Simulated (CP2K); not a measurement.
**Si2H3Cl3 (SMILES Cl[SiH2][SiH](Cl)Cl) at PM6**

Aim: the vertical electron affinity of Si2H3Cl3 at PM6, from 2 runs. 

Program for the calculation: CP2K 2026.2.

2 further runs of the same task are left out: 1 that didn't finish, 1 set aside as unsound or not needed.

## 1. The system as given

Si2H3Cl3: 8 atoms, total charge 0, spin state singlet. SMILES: `Cl[SiH2][SiH](Cl)Cl`. The coordinates come from a PBE0-D4/def2-TZVP relaxation. This is one conformer, not always the lowest.

Bond lengths: Cl1–Si2 2.056 Å, Si2–Si3 2.338 Å, Si3–Cl4 2.047 Å, Si3–Cl5 2.052 Å, Si2–H6 1.484 Å, Si2–H7 1.482 Å, Si3–H8 1.480 Å. Some angles: Cl1–Si2–Si3 108.2°, Si2–Si3–Cl4 109.1°, Si2–Si3–Cl5 107.6°, Cl4–Si3–Cl5 109.8°, Cl1–Si2–H6 108.6°, Cl1–Si2–H7 109.1°, Si3–Si2–H6 110.6°, Si3–Si2–H7 110.0°, Si2–Si3–H8 114.7°, Cl4–Si3–H8 107.8°.

## 2. Energy and gradient at PM6

The input, mol.inp:

```
&GLOBAL
  PROJECT mol
  RUN_TYPE ENERGY_FORCE
  PRINT_LEVEL MEDIUM
&END GLOBAL
&FORCE_EVAL
  METHOD QUICKSTEP
  &DFT
    &QS
      METHOD PM6
      EPS_DEFAULT 1.0E-10
      &SE
        &COULOMB
          CUTOFF [angstrom] 50
          RC_RANGE [angstrom] 0
        &END COULOMB
        &EXCHANGE
          CUTOFF [angstrom] 50
          RC_RANGE [angstrom] 0
        &END EXCHANGE
      &END SE
    &END QS
    &POISSON
      PERIODIC NONE
      POISSON_SOLVER ANALYTIC
    &END POISSON
    &SCF
      SCF_GUESS ATOMIC
      EPS_SCF 1.0E-06
      MAX_SCF 150
      ADDED_MOS 8
      &DIAGONALIZATION
        ALGORITHM STANDARD
      &END DIAGONALIZATION
      &MIXING
        METHOD DIRECT_P_MIXING
        ALPHA 0.4
      &END MIXING
    &END SCF
    &PRINT
      &MOMENTS
        PERIODIC F
        REFERENCE COM
        MAX_MOMENT 1
      &END MOMENTS
      &MO ON
        ENERGIES T
        OCCUPATION_NUMBERS T
        NDIGITS 6
        &EACH
          QS_SCF 0
        &END EACH
        ADD_LAST NUMERIC
      &END MO
      &HIRSHFELD OFF
      &END HIRSHFELD
    &END PRINT
  &END DFT
  &SUBSYS
    &CELL
      ABC 12.8 13.7 15.2
      PERIODIC NONE
    &END CELL
    &COORD
      Cl     5.993050     7.074650    10.196700
      Si     6.357450     7.867050     8.334400
      Si     6.696350     6.098850     6.843000
      Cl     4.988650     4.975750     6.739100
      Cl     7.108450     6.908650     5.003300
      H      7.565850     8.724250     8.412200
      H      5.184950     8.669450     7.911600
      H      7.811350     5.194250     7.200700
    &END COORD
  &END SUBSYS
  &PRINT
    &FORCES ON
    &END FORCES
  &END PRINT
&END FORCE_EVAL
```

The run is started by

```console
$ OMP_NUM_THREADS=1 cp2k.psmp -i mol.inp -o mol.out
```

The program printed (excerpt; [...] marks lines left out):

```text
CP2K| version string:                                       CP2K version 2026.2
[...]
 GLOBAL| Method name                                                        CP2K
[...]
 GLOBAL| Run type                                                   ENERGY_FORCE
[...]
                             - Atoms:                                          8
[...]
                             - Spherical basis functions:                     48
[...]
 Number of electrons:                                                         32
[...]
     1 P_Mix/Diag. 0.40E+00    0.0     0.66959299       -31.2881074427 -3.13E+01
[...]
    17 DIIS/Diag.  0.13E-06    0.0     0.00000021       -35.0400341323 -6.08E-12
  *** SCF run converged in    17 steps ***
  Core-core repulsion energy [eV]:                           1668.56082406749033
  Core Hamiltonian energy [eV]:                             -1488.65507611810835
  Two-electron integral energy [eV]:                        -2266.78713414310369
  Electronic energy [eV]:                                   -2622.04864318966020
  Total energy [eV]:                                         -953.48781912216998
  Atomic reference energy [eV]:                               949.27545175933051
  Heat of formation [kcal/mol]:                               -97.13950675263517
[...]
 SE_DIPOLE| Moment [Debye]         -0.95202889      -0.97304780      -0.13354019
 SE_DIPOLE| Derivative [a.u.]       0.00000000       0.00000000       0.00000000
 ENERGY| Total FORCE_EVAL ( QS ) energy [hartree]            -35.040034132348616
 FORCES| Atomic forces [hartree/bohr]
 FORCES|   Atom     x               y               z               |f|
 FORCES|      1 -1.93658852E-03 -4.04718183E-03  1.18698199E-02   1.26894712E-02
 FORCES|      2  5.83616892E-03 -1.86927245E-02 -2.97526615E-02   3.56188108E-02
 FORCES|      3 -6.13162560E-04  2.05083683E-02  2.15096467E-02   2.97259826E-02
 FORCES|      4 -4.99980903E-03 -4.37204580E-03  9.09067023E-04   6.70367643E-03
 FORCES|      5  2.86737478E-03  3.29741230E-03 -4.44782062E-03   6.23521244E-03
 FORCES|      6 -5.91120967E-05 -1.60776714E-05 -2.53085922E-04   2.60394346E-04
 FORCES|      7  4.44878488E-04  1.12256782E-03  3.91442729E-04   1.26937102E-03
 FORCES|      8 -1.53974997E-03  2.19968139E-03 -2.26408340E-04   2.69456656E-03
 FORCES| Sum    -1.11022302E-16 -2.22044605E-16 -5.89805982E-17
 FORCES| Total atomic force                                       2.55163613E-16
[...]
```

It took 0.24 s on 1 thread of Arm Neoverse V2, shared host.

## 3. The doublet anion, same level

The input, job.inp:

```
&GLOBAL
   PROJECT_NAME job
   RUN_TYPE ENERGY_FORCE
   PRINT_LEVEL MEDIUM
&END GLOBAL

&FORCE_EVAL
   METHOD QS
   &DFT
      CHARGE -1
      MULTIPLICITY 2
      UKS T
      &QS
         METHOD PM6
         EPS_DEFAULT 1.0E-10
         &SE
            &COULOMB
               CUTOFF [angstrom] 50
               RC_RANGE [angstrom] 0
            &END COULOMB
            &EXCHANGE
               CUTOFF [angstrom] 50
               RC_RANGE [angstrom] 0
            &END EXCHANGE
         &END SE
      &END QS
      &POISSON
         PERIODIC NONE
         POISSON_SOLVER ANALYTIC
      &END POISSON
      &SCF
         SCF_GUESS ATOMIC
         EPS_SCF 1.0E-06
         MAX_SCF 40
         &OT ON
            MINIMIZER DIIS
            PRECONDITIONER FULL_SINGLE_INVERSE
         &END OT
         &OUTER_SCF
            EPS_SCF 1.0E-06
            MAX_SCF 8
         &END OUTER_SCF
      &END SCF
      &PRINT
         &MOMENTS
            PERIODIC F
            REFERENCE COM
            MAX_MOMENT 1
         &END MOMENTS
         &MO_CUBES
            NLUMO 5
            NHOMO -1
            WRITE_CUBE F
         &END MO_CUBES
         &HIRSHFELD OFF
         &END HIRSHFELD
      &END PRINT
   &END DFT
   &SUBSYS
      &CELL
         ABC [angstrom] 12.8 13.7 15.2
         PERIODIC NONE
      &END CELL
      &COORD
         Cl     5.993050     7.074650    10.196700
         Si     6.357450     7.867050     8.334400
         Si     6.696350     6.098850     6.843000
         Cl     4.988650     4.975750     6.739100
         Cl     7.108450     6.908650     5.003300
         H      7.565850     8.724250     8.412200
         H      5.184950     8.669450     7.911600
         H      7.811350     5.194250     7.200700
      &END COORD
   &END SUBSYS
   &PRINT
      &FORCES ON
      &END FORCES
   &END PRINT
&END FORCE_EVAL
```

The run is started by

```console
$ OMP_NUM_THREADS=1 cp2k.psmp -i job.inp > job.out 2>&1
```

The program printed (excerpt; [...] marks lines left out):

```text
CP2K| version string:                                       CP2K version 2026.2
[...]
 GLOBAL| Method name                                                        CP2K
[...]
 GLOBAL| Run type                                                   ENERGY_FORCE
[...]
                             - Atoms:                                          8
[...]
                             - Spherical basis functions:                     48
[...]
 Number of electrons:                                                         17
[...]
     1 OT DIIS     0.80E-01    0.0     0.08958502       -31.2818936752 -3.13E+01
[...]
     8 OT DIIS     0.80E-01    0.0     0.00000068       -35.1049588397 -3.90E-09
  *** SCF run converged in     8 steps ***
  Core-core repulsion energy [eV]:                           1668.56082406749033
  Core Hamiltonian energy [eV]:                             -1517.79440864363460
  Two-electron integral energy [eV]:                        -2212.04185135880925
  Electronic energy [eV]:                                   -2623.81533432303922
  Total energy [eV]:                                         -955.25451025554901
  Atomic reference energy [eV]:                               949.27545175933051
  Heat of formation [kcal/mol]:                              -137.88037536600507
[...]
 *** WARNING in qs_scf_post_se.F:140 :: Printing of MO cube files not ***
 *** implemented for Semi-Empirical method.                           ***
 ENERGY| Total FORCE_EVAL ( QS ) energy [hartree]            -35.104958840028729
 FORCES| Atomic forces [hartree/bohr]
 FORCES|   Atom     x               y               z               |f|
 FORCES|      1 -2.84742067E-03 -6.99561546E-05  1.58173827E-02   1.60717857E-02
 FORCES|      2  6.14781496E-03 -4.35563601E-02 -2.57370434E-02   5.09641789E-02
 FORCES|      3  8.22804492E-03  5.32561900E-02  3.08891997E-02   6.21133251E-02
 FORCES|      4 -1.67863989E-02 -1.52875074E-02 -2.19030463E-03   2.28098336E-02
 FORCES|      5  4.12191531E-03 -1.28620256E-03 -1.45025922E-02   1.51317442E-02
 FORCES|      6  3.08139205E-03  4.06812194E-03 -2.10615914E-03   5.52091473E-03
 FORCES|      7 -1.92139850E-03  5.20751701E-03 -2.07291783E-03   5.92511552E-03
 FORCES|      8 -2.39491409E-05 -2.33180275E-03 -9.75653049E-05   2.33396586E-03
 FORCES| Sum     3.05311332E-16 -6.93889390E-17  4.47558657E-16
 FORCES| Total atomic force                                       5.46203795E-16
[...]
```

Run time: 1.2 s. Hardware: 1 thread of Arm Neoverse V2, shared host.

## 4. Outcome

Level: PM6.

```
                                                   quantity            value
                             singlet Si2H3Cl3: total energy     -35.04003 Eh
                            singlet Si2H3Cl3: dipole moment           1.37 D
                              singlet Si2H3Cl3: HOMO energy         -9.08 eV
                              singlet Si2H3Cl3: LUMO energy         -1.60 eV
                            singlet Si2H3Cl3: HOMO–LUMO gap          7.48 eV
singlet Si2H3Cl3: heat of formation at this unrelaxed shape   -97.1 kcal/mol
                 singlet Si2H3Cl3: largest force on an atom       1.832 eV/Å
                                doublet anion: total energy     -35.10496 Eh
   doublet anion: heat of formation at this unrelaxed shape  -137.9 kcal/mol
                    doublet anion: largest force on an atom       3.194 eV/Å
          vertical electron affinity (to the doublet anion)         1.767 eV
```

**Reading.** At fixed nuclei the extra electron is bound by 1.77 eV (170 kJ/mol). The largest force (singlet Si2H3Cl3) is 1.83 eV/Å: the shape isn't a stationary point for this species at this level. A minimal valence basis can't be trusted even for the sign of an electron affinity.
